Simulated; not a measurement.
# Db⁺ in [Rn] 5f14 6d1 7s2 7p1: an all-electron calculation

Aim: the levels, the sizes of the orbitals and the parts of the energy of the dubnium ion Db+.

The numbers are computed with a radial shooting solver on a logarithmic mesh, Libxc functionals (scalar-relativistic Kohn-Sham, OLYP, spin-unpolarised, spherical densities, finite nucleus), except any that are marked as measured or tabulated.

## 1. The atom as given

| Item | Value |
| --- | --- |
| element | dubnium (Z = 105) |
| charge | +1 |
| electrons | 104 |
| configuration | [Rn] 5f14 6d1 7s2 7p1 |
| nuclear rms radius | 5.9599 fm |

The outer shells:

Db⁺
```
[Rn] core
5f [↑↓][↑↓][↑↓][↑↓][↑↓][↑↓][↑↓]
6d [↑ ][  ][  ][  ][  ]
7s [↑↓]
7p [↑ ][  ][  ]
```

In the logs a row gives level, spin channel, occupation and eigenvalue; Etot, Ekin, Encl (electron-nucleus), Eh (Hartree) and Exc are energies, all in hartree; err is the last residual, it the number of iterations.

## 2. The run

The run's settings:

```text
Z 105
configuration [Rn] 5f14 6d1 7s2 7p1 6f0 7d0
relativity scalar-relativistic
functional optx,lyp
spin unpolarised
nucleus finite rms 5.9599 fm
c 137.035999084
```

On the command line:

```sh
python run_ks.py task.json out
```

The same process makes all the runs of this session.

The log of the run:

```text
1s      1   2.0000       -5939.48776841
2s      1   2.0000       -1173.06691023
2p      1   6.0000        -919.71120192
3s      1   2.0000        -308.76984317
3p      1   6.0000        -240.41714233
3d      1  10.0000        -193.03308307
4s      1   2.0000         -85.01827934
4p      1   6.0000         -62.81862802
4d      1  10.0000         -44.75537453
4f      1  14.0000         -27.08236569
5s      1   2.0000         -20.73335658
5p      1   6.0000         -13.49254647
5d      1  10.0000          -7.14192437
5f      1  14.0000          -1.33787687
6s      1   2.0000          -3.55315393
6p      1   6.0000          -1.80779757
6d      1   1.0000          -0.47527672
7s      1   2.0000          -0.54671230
7p      1   1.0000          -0.27743820
6f      1   0.0000          -0.05447454
7d      1   0.0000          -0.10508355
Etot -39459.712852859506
Ekin 49660.522422769376
Encl -102821.40511877011
Eh 14316.371391400782
Exc -615.2015482595505
err 5.4583547211967014e-09
it 16
```

Residual by iteration: 2.1e+01, 1.1e+01, 2.0e+00, 1.7e-01, 2.4e-01, 1.0e-02, 1.6e-03, 6.7e-04, 4.4e-05, 2.5e-05, 5.9e-06, 1.2e-06, 1.0e-07, 4.0e-08, 5.5e-09, 5.5e-09.

## 3. Shells

Sizes of the orbitals, from the radial functions (bohr):

```
level  occupation  energy (eV)      <r>  outermost maximum (interpolated)  90 % within  nodes
   1s           2      -161622  0.01105                           0.00621       0.0208      0
   2s           2       -31921  0.04635                            0.0388       0.0730      1
   2p           6       -25027  0.04520                            0.0348       0.0743      0
   3s           2      -8402.1   0.1202                             0.111        0.177      2
   3p           6      -6542.1   0.1278                             0.118        0.192      1
   3d          10      -5252.7   0.1173                            0.0969        0.181      0
   4s           2      -2313.5   0.2572                             0.246        0.367      3
   4p           6      -1709.4   0.2835                             0.270        0.408      2
   4d          10      -1217.9   0.2926                             0.273        0.431      1
   4f          14      -736.95   0.2803                             0.231        0.428      0
   5s           2      -564.18   0.5151                             0.496        0.725      4
   5p           6      -367.15   0.5891                             0.560        0.835      3
   5d          10      -194.34   0.6741                             0.620        0.976      2
   6s           2      -96.686    1.106                              1.02         1.57      5
   6p           6      -49.193    1.393                              1.24         2.00      4
   5f          14      -36.405   0.8924                             0.721         1.39      1
   7s           2      -14.877    2.812                              2.49         4.04      6
   6d           1      -12.933    2.166                              1.72         3.30      3
   7p           1       -7.549    3.965                              3.39         5.82      5
```

Radial density 4πr²ρ:

```
r (bohr)  4πr²ρ (e/bohr)
0.000657           28.52
 0.00107           49.43
 0.00174           80.52
 0.00284           119.2
 0.00459           151.9
 0.00747           157.8
  0.0122           138.6
  0.0197           156.7
  0.0321           213.6
  0.0522           179.2
  0.0851           201.8
   0.137           165.2
   0.224           160.5
   0.365           80.83
   0.590           60.77
   0.961           29.12
    1.56           8.702
    2.55           2.020
    4.12          0.5860
    6.71         0.04844
```

Electron localisation function: r (bohr), ELF and a bar.

```
 0.000477  1.00 ##############################
 0.000777  1.00 ##############################
  0.00126  1.00 ##############################
  0.00205  1.00 ##############################
  0.00333  1.00 ##############################
  0.00543  0.97 #############################
  0.00877  0.78 #######################
   0.0143  0.35 ##########
   0.0233  0.58 #################
   0.0376  0.73 ######################
   0.0613  0.35 ##########
   0.0998  0.69 #####################
    0.163  0.33 ##########
    0.263  0.71 #####################
    0.428  0.30 #########
    0.697  0.61 ##################
     1.13  0.49 ###############
     1.84  0.29 #########
     2.99  0.40 ############
     4.87  0.22 ######
```

Radial Coulomb (F) and exchange (G) integrals, eV:

```
integral  shells  value
      F0  7p, 7p  6.193
      F2  7p, 7p  3.378
      F0  7p, 6d  7.435
      F2  7p, 6d  2.805
      G1  7p, 6d  1.699
      G3  7p, 6d  1.273
      F0  7p, 7s  7.065
      G1  7p, 7s  3.711
      F0  7p, 5f  8.066
      F2  7p, 5f  1.133
```

X-ray form factor f at sin θ/λ (1/Å): 0.05: 102.58, 0.15: 94.63, 0.25: 85.23, 0.4: 71.79, 0.6: 57.81, 1: 41.35, 1.5: 30.01.

## 4. What came out

```
                        quantity                value
                    total energy  -39459.7129 hartree
exchange-correlation share of it               1.56 %
                            −T/E               1.2585
          highest occupied level        7p, -7.549 eV
    most extended occupied level  7p, <r> = 3.96 bohr
 radius at density 0.001 e/bohr³            4.84 bohr
    maxima of the radial density                    5
```

What this shows: 7 principal shells are occupied and 5 maxima appear in the radial density; where shells overlap, one shows as a shoulder or not at all. Relativity lifts −T/E to 1.259. This is not the tabulated ground configuration, so its levels and sizes aren't those of the ground state, and no measured value stands beside it.

Timing: the run behind this took 0.28 s on one thread (processor not recorded).
